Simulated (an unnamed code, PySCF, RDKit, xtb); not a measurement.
# C5H6N2OSi: which of the isomers drawn lies lowest?

Which of a sample of isomers of C5H6N2OSi is the most stable in the gas at 298.15 K, and what are its properties? The sample is small against all isomers, and the most stable one of this formula need not be in it.

The funnel: GFN2-xTB relaxations, single points with a density functional, relaxations at PBE-D3(BJ)/def2-SVP, harmonic vibrations (at GFN2-xTB), and a last energy at a higher level. All values are calculated.

## 1. Possible bonding patterns

Isomers were taken from a list of plausible structures; this is a sample, not all of them. That gives 9 candidates.

```
label                        SMILES     spin
 c073           C#Cc1cn([SiH2]O)cn1  singlet
 c114             C#C[SiH2]Nc1cnoc1  singlet
 c324   C[C@@H]1OC(C#N)(C#N)[SiH2]1  singlet
 c461  N#C[C@@H]1CO[SiH2][C@@H]1C#N  singlet
 c465           N#Cc1ccc(N[SiH3])o1  singlet
 c543          c1cc2c(cn1)N[SiH2]O2  singlet
 c786       C=C[C@H](C#N)O[SiH2]C#N  singlet
 c849             C#Cc1nccn1[SiH2]O  singlet
 c859      N#CC[C@]([SiH3])(C#N)C=O  singlet
```

Candidates are built by distance geometry, with a force field where one applies, in up to four conformers (letters a to d).

Q: Predict the outcome of this search (final energies at CCSD(T)/def2-SVP + MP2/def2-TZVPP - MP2/def2-SVP).

| quantity | value |
| --- | --- |
| lowest structure found | c1cc2c(cn1)N[SiH2]O2, singlet |
| next finalist | C#Cc1nccn1[SiH2]O, singlet, 27.0 kcal/mol higher in G |
| share at equilibrium, among the finalists | 100.0 % |
| dipole moment (PBE0/def2-SVPD) | 3.66 D |
| HOMO energy (PBE0/def2-SVPD) | -6.26 eV |
| LUMO energy (PBE0/def2-SVPD) | -0.51 eV |
| HOMO–LUMO gap (PBE0/def2-SVPD) | 5.75 eV |
| lowest excitation (TD-PBE0/def2-SVPD) | 4.59 eV (f = 0.001) |
| strongest of the states computed, same level | 5.41 eV (f = 0.098) |
| lowest triplet excitation, same level, Tamm-Dancoff | 3.79 eV |
| vertical ionisation energy | 8.01 eV |
| vertical electron affinity | -0.85 eV (unbound: the value depends on the basis) |
| vertical triplet less singlet | +3.79 eV |

The lowest structure found is `c1cc2c(cn1)N[SiH2]O2`. The margin of 27.0 kcal/mol over the next finalist is beyond the usual error of the last level; it says nothing of structures that weren't ranked. GFN2-xTB, HF/STO-3G, r2SCAN-D4/def2-SVP, PBE-D3(BJ)/def2-SVP, HF/def2-SVP and MP2/def2-SVP already put its bonding pattern lowest among the structures in one piece. Lowest found is not proven lowest: the search is finite, and each finalist counts with one conformer. Only 9 drawn patterns were tried, so whole families of isomers are missing, and the result ranks this sample alone.
